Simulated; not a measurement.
A first try at a single point in a Gaussian basis of C3H10NOSi, SMILES CC(C)N([O])[SiH3], using the Python package of the program (0.2.0).

Script `energy.py`:
```python
"""Electronic structure of the C3H10NOSi molecule."""

import warnings

import dft as az
import numpy as np


def main() -> None:
    warnings.simplefilter("ignore", az.DeckWarning)

    geometry_ang = [
        ("C", (-0.5871, 0.9672, -1.0837)),
        ("C", (-0.7436, -0.3554, -0.3077)),
        ("C", (-1.3324, -0.1137, 1.0878)),
        ("N", (0.4979, -1.1568, -0.2322)),
        ("O", (0.8327, -1.5528, -1.485)),
        ("Si", (1.935, -0.3067, 0.4612)),
        ("H", (-1.5878, 1.4134, -1.2667)),
        ("H", (-0.1059, 0.789, -2.0681)),
        ("H", (0.0149, 1.7039, -0.5118)),
        ("H", (-1.4985, -0.9618, -0.8579)),
        ("H", (-0.7106, 0.5983, 1.669)),
        ("H", (-2.3555, 0.3102, 0.9989)),
        ("H", (-1.3985, -1.0732, 1.6434)),
        ("H", (3.0613, -1.2492, 0.5312)),
        ("H", (2.3287, 0.8181, -0.4004)),
        ("H", (1.6495, 0.1696, 1.822)),
    ]
    c3h10nosi = az.Crystal.molecule()
    for symbol, xyz in geometry_ang:
        c3h10nosi = c3h10nosi.atom(symbol, xyz)

    model = c3h10nosi.calculation()
    model = model.basis(gaussian="def2-SVP")
    model = model.functional("b3lyp")
    model = model.spin("collinear", total=1)
    model = model.stress()
    model = model.forces()
    summary = model.session().plan(threads=1).execute().report

    for key in ("converged", "free_energy_ev", "reference_energy_ev", "n_frozen", "n_occupied", "n_virtual"):
        print(f"{key:22s} {summary[key]}")

    field = summary["mean_field"]
    print("<S^2> =", round(abs(field["state"]["spin_squared"]), 4), " all-electron relativity setting:", field["relativity"])
    print("passes:", field["passes"])
    if "symmetry" in field:
        print("occupied orbitals by irrep:", field["symmetry"]["occupied"])

    symbols = [site.symbol for site in c3h10nosi.cartesian_sites]
    print("forces (eV/A)")
    for symbol, f in zip(symbols, summary["forces_ev_ang"]):
        print(f"  {symbol:2s} {f[0]:9.4f} {f[1]:9.4f} {f[2]:9.4f}")

    charges = summary["charge_distribution"]
    print("dipole moment", round(4.803205 * float(np.linalg.norm(charges["dipole_moment_e_ang"])), 3), "D")
    print("Mulliken:", [(s, round(q, 3)) for s, q in zip(symbols, charges["mulliken_charges_e"])])


if __name__ == "__main__":
    main()
```

```console
$ python energy.py
Traceback (most recent call last):
  File "energy.py", line 62, in <module>
    main()
    ~~~~^^
  File "energy.py", line 40, in main
    summary = model.session().plan(threads=1).execute().report
              ~~~~~~~~~~~~~^^
  ...
dft.RefusalError: invalid value for `basis.gaussian`: such a run doesn't read output.stress; remove what it names
$ echo $?
1
```
(Library frames cut from the traceback.)

Why does it end like this?

The fault: a molecule has no stress. The correction:

```diff
--- before
+++ after
@@ -37,3 +37,2 @@
     model = model.spin("collinear", total=1)
-    model = model.stress()
     model = model.forces()
```

The mended script runs so:

Running `python energy.py` prints:
```text
converged              True
free_energy_ev         -14679.709279550641
reference_energy_ev    -14679.709279550641
n_frozen               0
n_occupied             [29, 28]
n_virtual              [109, 110]
<S^2> = 0.7536  all-electron relativity setting: none
passes: {'evaluations': 24, 'products': 23}
occupied orbitals by irrep: [{'A': 29}, {'A': 28}]
forces (eV/A)
  C     0.0769   -0.0043   -0.1755
  C    -1.4210   -0.0137    0.3605
  C    -0.0332   -0.0906    0.1929
  N     0.3212    0.9044   -2.8229
  O    -0.0915   -0.0397    2.0134
  Si    0.5876   -0.6341    0.1217
  H     0.2896   -0.1222    0.1002
  H    -0.1207    0.0493    0.3147
  H    -0.1561   -0.1089   -0.1991
  H     0.5399   -0.0886    0.0403
  H    -0.2438   -0.1838   -0.0303
  H     0.3375   -0.1050    0.0598
  H    -0.0069    0.3256   -0.0654
  H     0.1034   -0.2863   -0.0316
  H    -0.0001    0.2392   -0.1673
  H    -0.1828    0.1586    0.2885
dipole moment 2.655 D
Mulliken: [('C', 0.009), ('C', 0.013), ('C', 0.019), ('N', -0.211), ('O', -0.261), ('Si', 0.507), ('H', 0.019), ('H', 0.041), ('H', 0.021), ('H', 0.017), ('H', 0.017), ('H', 0.023), ('H', 0.028), ('H', -0.069), ('H', -0.078), ('H', -0.094)]
```

Reading the output:
- Total energies depend on the basis set; only differences at equal settings carry meaning.
- The geometry is a force-field or estimated start, not a minimum of this method, and the basis set is short of its limit.
- The species is open-shell (spin multiplicity 2).
- b3lyp holds the VWN-RPA fit, as in Gaussian; the form of ORCA and Turbomole is b3lyp5.
- It ran for 12 s on 1 thread of Intel(R) Xeon(R) 6975P-C (Granite Rapids) (shared host), peak memory 0.52 GiB.

(Lines on the test bed's own set-up are left out of the output.)
